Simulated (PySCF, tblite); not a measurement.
# C₅H₈O₂Se+ (doublet): geometry, infrared bands and EPR parameters

What infrared bands and EPR parameters should C₅H₈O₂Se+ (doublet) (`C=C(C[Se+]C)OC=O`) show?

Programs: tblite 0.8.0 and PySCF 2.14.0, with density-fitted response routines of our own. Each step states its level of theory. These are calculated values for one molecule in the gas phase, unless marked as measured. Atoms count from 0, in the outputs and in this text.

**1. The starting structure**

16 atoms, charge 1, multiplicity 2; geometry from: force field or distance geometry start.

Bonds of the start (Å): C0–C1 1.34, C1–C2 1.49, C2–Se3 1.95, Se3–C4 1.93, C1–O5 1.40, O5–C6 1.40, C6–O7 1.25, C0–H8 1.08, C0–H9 1.10, C2–H10 1.11, C2–H11 1.11, C4–H12 1.11, C4–H13 1.10, C4–H14 1.11, C6–H15 1.07.

**2. Geometry optimisation with GFN2-xTB**

The job: settings as JSON, then the geometry in Å.

```
{"job": {"kind": "relax", "xc": "GFN2-xTB", "basis": "xTB"}, "charge": 1, "multiplicity": 2}
C      1.130700    -0.375900     2.184600
C      1.088200    -0.152600     0.860900
C     -0.115600     0.477100     0.255800
Se    -1.469700    -0.873800    -0.143200
C     -2.685200     0.426900    -0.900700
O      2.216400    -0.526800     0.116400
C      2.272100    -0.705200    -1.272600
O      1.233700    -0.798000    -1.962100
H      1.996700    -0.827900     2.646800
H      0.277900    -0.110100     2.820800
H     -0.566200     1.224800     0.949000
H      0.144700     1.027100    -0.669600
H     -2.210300     0.917300    -1.772400
H     -2.939600     1.194900    -0.152200
H     -3.613500    -0.075300    -1.237400
H      3.232200    -0.813400    -1.735600
```

The run is started by

```console
OMP_NUM_THREADS=1 python probes_run.py task.json out
```

This one command runs all jobs of the session in turn.

The program printed:

```text
step      E/eV     max force
  0    -695.72997    4.601
  1    -695.85494    4.774
  2    -696.00223    1.032
  3    -696.04269    0.825
  4    -696.14006    0.592
  5    -696.16327    0.499
  6    -696.19163    0.415
  7    -696.20904    0.476
  8    -696.23566    0.488
  9    -696.26671    0.617
 10    -696.30833    0.710
 11    -696.35367    0.682
 12    -696.39764    0.436
 13    -696.42110    0.356
 14    -696.44035    0.341
 15    -696.45724    0.423
 16    -696.47071    0.415
 17    -696.48142    0.327
 18    -696.49011    0.205
 19    -696.49600    0.194
 20    -696.50026    0.138
 21    -696.50342    0.145
 22    -696.50590    0.133
 23    -696.50848    0.147
 24    -696.51105    0.139
 25    -696.51364    0.142
 26    -696.51600    0.143
 27    -696.51798    0.157
 28    -696.51996    0.129
 29    -696.52231    0.139
 30    -696.52482    0.134
 31    -696.52721    0.163
 32    -696.52944    0.144
 33    -696.53151    0.134
 34    -696.53340    0.127
 35    -696.53490    0.077
 36    -696.53592    0.081
 37    -696.53681    0.081
 38    -696.53800    0.110
 39    -696.53977    0.145
 40    -696.54229    0.179
 41    -696.54551    0.175
 42    -696.54915    0.169
 43    -696.55306    0.175
 44    -696.55711    0.177
 45    -696.56093    0.131
 46    -696.56486    0.158
 47    -696.56978    0.194
 48    -696.57568    0.185
 49    -696.58153    0.187
 50    -696.58659    0.168
 51    -696.59097    0.169
 52    -696.59387    0.234
 53    -696.59897    0.216
 54    -696.60402    0.159
 55    -696.61672    0.193
 56    -696.62152    0.198
 57    -696.63187    0.177
 58    -696.63754    0.250
 59    -696.64080    0.136
 60    -696.64302    0.194
 61    -696.64455    0.210
 62    -696.64693    0.111
 63    -696.64889    0.102
 64    -696.64963    0.084
 65    -696.65017    0.085
 66    -696.65071    0.071
 67    -696.65127    0.086
 68    -696.65184    0.085
 69    -696.65236    0.070
 70    -696.65290    0.070
 71    -696.65351    0.063
 72    -696.65424    0.079
 73    -696.65505    0.074
 74    -696.65575    0.059
 75    -696.65629    0.068
 76    -696.65674    0.078
 77    -696.65715    0.066
 78    -696.65755    0.049
 79    -696.65793    0.058
 80    -696.65832    0.080
 81    -696.65881    0.088
 82    -696.65940    0.064
 83    -696.65996    0.063
 84    -696.66041    0.057
 85    -696.66084    0.062
 86    -696.66142    0.074
 87    -696.66224    0.095
 88    -696.66323    0.083
 89    -696.66406    0.088
 90    -696.66453    0.060
 91    -696.66475    0.035
 92    -696.66488    0.033
 93    -696.66501    0.029
 94    -696.66512    0.032
 95    -696.66525    0.026
 96    -696.66539    0.025
 97    -696.66550    0.032
 98    -696.66558    0.031
 99    -696.66566    0.028
100    -696.66577    0.024
101    -696.66590    0.024
102    -696.66604    0.026
103    -696.66616    0.029
104    -696.66629    0.030
105    -696.66643    0.028
106    -696.66657    0.024
107    -696.66667    0.023
108    -696.66674    0.019
109    -696.66679    0.017
110    -696.66684    0.022
111    -696.66690    0.022
112    -696.66696    0.021
113    -696.66702    0.025
114    -696.66709    0.022
115    -696.66715    0.021
116    -696.66721    0.021
117    -696.66727    0.019
118    -696.66733    0.020
119    -696.66738    0.017
120    -696.66740    0.011
121    -696.66741    0.005
```

Hardware: 1 thread of Arm Neoverse N1, shared host.

Along the way: (not every step is listed)

```tsv
step	energy from step 0 (eV)	largest force (eV/Å)
0	0.0000	4.6012
1	-0.1250	4.7742
2	-0.2723	1.0321
3	-0.3127	0.8250
4	-0.4101	0.5918
5	-0.4333	0.4992
6	-0.4617	0.4151
7	-0.4791	0.4758
8	-0.5057	0.4881
18	-0.7601	0.2054
28	-0.7900	0.1287
38	-0.8080	0.1101
48	-0.8457	0.1847
58	-0.9076	0.2504
68	-0.9219	0.0854
78	-0.9276	0.0486
88	-0.9333	0.0828
98	-0.9356	0.0314
108	-0.9368	0.0188
116	-0.9372	0.0214
117	-0.9373	0.0193
118	-0.9374	0.0200
119	-0.9374	0.0171
120	-0.9374	0.0106
121	-0.9374	0.0052
```

Close pairs (by a distance rule), those that changed most:

```tsv
bond	before (Å)	after (Å)	change (Å)
O5–C6	1.402	1.299	-0.103
C2–Se3	1.954	1.994	+0.040
C6–O7	1.250	1.212	-0.038
C6–H15	1.071	1.100	+0.029
C2–H10	1.115	1.090	-0.025
C0–H9	1.097	1.074	-0.022
C4–H14	1.108	1.088	-0.020
C4–H12	1.107	1.089	-0.018
```

The end geometry stands in the next job.

**3. Vibrational analysis with GFN2-xTB**

The job: settings as JSON, then the geometry in Å.

```
{"job": {"kind": "ir", "xc": "GFN2-xTB", "basis": "xTB"}, "charge": 1, "multiplicity": 2}
C      1.515717    -0.382036     2.244703
C      1.097425    -0.078105     1.021641
C     -0.212019     0.571549     0.706700
Se    -1.477174    -0.758732    -0.072020
C     -2.379485     0.332249    -1.374129
O      1.977799    -0.337069    -0.034557
C      1.583258    -0.653243    -1.230607
O      0.443485    -0.768510    -1.626352
H      2.483008    -0.826775     2.401354
H      0.915905    -0.176520     3.112182
H     -0.656971     0.965976     1.619829
H     -0.103955     1.368823    -0.031105
H     -1.692541     0.529797    -2.196153
H     -2.712169     1.261758    -0.915241
H     -3.236759    -0.226505    -1.744215
H      2.446878    -0.813714    -1.893440
```

The program printed:

```text
mode    cm-1     km/mol
  1      67.2      2.27
  2     101.2      2.78
  3     113.7      3.69
  4     122.2      0.07
  5     187.0      2.50
  6     197.0      2.96
  7     277.1     21.17
  8     298.4     21.98
  9     377.5      1.10
 10     441.0     15.90
 11     468.0      4.59
 12     586.9     20.42
 13     623.1     11.66
 14     704.8      2.74
 15     747.3      3.22
 16     820.2     13.79
 17     836.0     12.61
 18     847.7      3.69
 19     884.3     26.84
 20     908.8     26.73
 21     916.7      1.43
 22     921.1     13.11
 23    1055.1     12.88
 24    1156.6      4.34
 25    1178.1     20.96
 26    1211.1    136.33
 27    1276.7      9.62
 28    1299.6      9.50
 29    1348.0     18.84
 30    1371.8     12.75
 31    1382.0     29.13
 32    1389.9      3.27
 33    1651.5     12.40
 34    1667.8    392.52
 35    2871.8      4.88
 36    2969.1      0.95
 37    2992.6     12.03
 38    2997.0      1.30
 39    3007.1      2.25
 40    3024.2      4.83
 41    3125.4     24.69
 42    3165.4      1.12
```

The strongest bands and the atoms that carry them (share of the mass-weighted mode):

```tsv
cm⁻¹	km/mol	atoms
277	21.2	O7 56 %
298	22.0	C6 25 %, H15 21 %, O7 17 %
884	26.8	H14 38 %, H13 19 %, C4 13 %, H12 11 %
909	26.7	H8 34 %, H9 25 %, C0 20 %
1211	136.3	O5 52 %, C6 35 %
1382	29.1	H14 25 %, H10 20 %, H11 19 %, H12 12 %
1668	392.5	C6 61 %, O7 36 %
3125	24.7	H8 59 %, H9 36 %
```

**4. g tensor and hyperfine couplings: B3LYP/def2-TZVP-core+pcH-1**

The job, as its differences from that of step 3:

```diff
@@ -1,2 +1,2 @@
-{"job": {"kind": "ir", "xc": "GFN2-xTB", "basis": "xTB"}, "charge": 1, "multiplicity": 2}
+{"job": {"kind": "epr", "basis": "pcH-1"}, "charge": 1, "multiplicity": 2}
 C      1.515717    -0.382036     2.244703
```

Method: UKS B3LYP, def2-TZVP-core on Se, pcH-1 on C H O, non-relativistic, mean-field spin-orbit, GIAO.

The program printed:

```text
UKS, coarse grid
  cycle   1  E = -2746.89399115  |g| = 1.63e+00
  cycle   2  E = -2746.19497331  |g| = 1.60e+00
  cycle   3  E = -2746.80240712  |g| = 9.31e-01
  cycle   4  E = -2747.09209064  |g| = 2.67e-01
  cycle   5  E = -2747.10765168  |g| = 1.38e-01
  cycle   6  E = -2747.11458933  |g| = 2.21e-02
  cycle   7  E = -2747.11473027  |g| = 6.82e-03
  cycle   8  E = -2747.11474928  |g| = 2.83e-03
  cycle   9  E = -2747.11475368  |g| = 1.31e-03
  cycle  10  E = -2747.11475534  |g| = 5.52e-04
UKS, final grid
  cycle   1  E = -2747.11482915  |g| = 6.08e-04
  cycle   2  E = -2747.11482876  |g| = 1.23e-03
  cycle   3  E = -2747.11482930  |g| = 1.68e-04
  cycle   4  E = -2747.11482931  |g| = 4.64e-05
  cycle   5  E = -2747.11482931  |g| = 2.46e-05
E = -2747.11482931 Eh   <S^2> = 0.7534 (exact 0.7500)
g shifts (ppm)      1          2          3
  rmc          -295       -295       -295
  gc            -24        118         89
  oz_so         821      27487      80504
  total         504      27315      80304
hyperfine (MHz)  atom isotope    a_iso     a_fc   dipolar eigenvalues
    0   13C       1.97       1.91     -2.12     -1.47      3.59
    1   13C      10.49      10.51     -2.27     -0.46      2.73
    2   13C      -3.69      -4.43     -1.62     -0.84      2.46
    3  77Se      91.67     119.95   -404.33   -387.59    791.92
    4   13C     -10.34     -11.37     -2.09     -1.56      3.64
    5   17O      -5.78      -5.80     -3.27      0.89      2.39
    6   13C      -9.81      -9.81     -3.55     -1.68      5.23
    7   17O     -85.17     -85.48    -54.17     25.32     28.85
    8    1H      -1.61      -1.64     -1.20     -0.66      1.87
    9    1H      -1.53      -1.55     -1.19     -0.34      1.54
   10    1H      20.85      20.87     -3.74     -2.40      6.14
   11    1H       5.81       5.64     -3.43     -1.51      4.94
   12    1H      61.72      61.70     -4.06     -1.20      5.27
   13    1H      40.29      40.20     -3.46     -2.45      5.92
   14    1H       2.12       1.83     -3.24     -2.13      5.37
   15    1H      34.84      34.84     -2.59     -0.94      3.53
```

Wall time 8.3 min (1 thread of Arm Neoverse N1, shared host); peak memory 1.5 GiB.

Principal g values 2.00282, 2.02963, 2.08262; g(iso) = 2.03836, against 2.00232 for a free electron.

Hyperfine couplings; where a row names several nuclei, a(iso) is their mean (it holds for fast rotation or exchange) and the dipolar term the largest among them:

```tsv
nuclei	isotope	a(iso) (MHz)	a(iso) (G, at g = 2.0023)	largest dipolar term (MHz)
Se3	77Se	91.7	32.7	791.9
O7	17O	-85.2	-30.4	-54.2
H15	1H	34.8	12.4	3.5
H12, H13, H14	1H	34.7	12.4	5.9
H10, H11	1H	13.3	4.8	6.1
C1	13C	10.5	3.7	2.7
C4	13C	-10.3	-3.7	3.6
C6	13C	-9.8	-3.5	5.2
O5	17O	-5.8	-2.1	-3.3
C2	13C	-3.7	-1.3	2.5
C0	13C	2.0	0.7	3.6
H8	1H	-1.6	-0.6	1.9
H9	1H	-1.5	-0.5	1.5
```

Mulliken spin populations:

C0 0.03; C1 0.00; C2 -0.02; Se3 0.83; C4 -0.03; O5 0.00; C6 -0.01; O7 0.14; H8 0.00; H9 0.00; H10 0.01; H11 0.00; H12 0.03; H13 0.01; H14 0.00; H15 0.02

In first order the couplings over 0.8 MHz of 1H give 96 distinct lines over 60.2 G, if the averaged nuclei exchange fast.

The fields below are evaluated on a grid from the run's orbitals.

ELF in a plane through or near 7 of the atoms.

Ten even steps from '0' (0.00) to '9' (1.00):
```
0000000000000000000000000000
0000000000000000000000000000
0000000000011000000000000000
0000000001899700000000000000
0000000002999700000000000000
0000000000399535630000000000
0000000255437378830000000000
0000000389585578710797100000
0000100037571035206998200000
0000898212453111127996200000
0001999768449565345214310000
0000687417566246436897300000
0000014886128873113898200000
0000017999139981000364100000
0000006997029960000000000000
0000000010000000000000000000
0000000000000000000000000000
0000000000000000000000000000
0000000000000000000000000000
0000000000000000000000000000
```
The map spans 12.3 Å across and 11.3 Å up, centred on the molecule. Atoms in the plane (x, y in Å): C1 (-1.5, -0.2), C2 (-0.2, -0.8), C4 (2.7, -0.3), O5 (-1.6, 1.2), C6 (-0.6, 2.0), H12 (2.7, 0.7), H15 (-0.9, 3.1).

On the surface of density 0.002 e/bohr³ the electrostatic potential runs from 2.74 V near O7 to 5.46 V near H13.

The spin density lies nearest to Se3 68 %; O7 15 %.

**5. Summary of results**

| quantity | value |
| --- | --- |
| strongest single infrared mode (GFN2-xTB) | 1668 cm⁻¹, 393 km/mol |
| zero-point energy (GFN2-xTB) | 73.7 kcal/mol |
| g(iso) (B3LYP) | 2.03836 |
| ⟨S²⟩ | 0.753 (exact 0.75) |
| largest a(iso) (averaged by class) | 77Se on Se3, 91.7 MHz |

**Reading.** The optimisation took 121 steps and gained 0.937 eV; among the close pairs (by a distance rule), O5–C6 changed most, from 1.402 to 1.299 Å. All 42 modes are real, so the xTB geometry is a minimum. The strongest single mode, at 1668 cm⁻¹, moves mainly C6 and O7. Unscaled tight-binding wavenumbers are off by several per cent, some by more. Its intensities can rank the bands wrongly. Se3 carries the largest spin population, 0.83 e. The isotropic g lies 36.0 ppt above the free-electron value. The hyperfine terms hold no scalar relativity, which the heavier nuclei need.
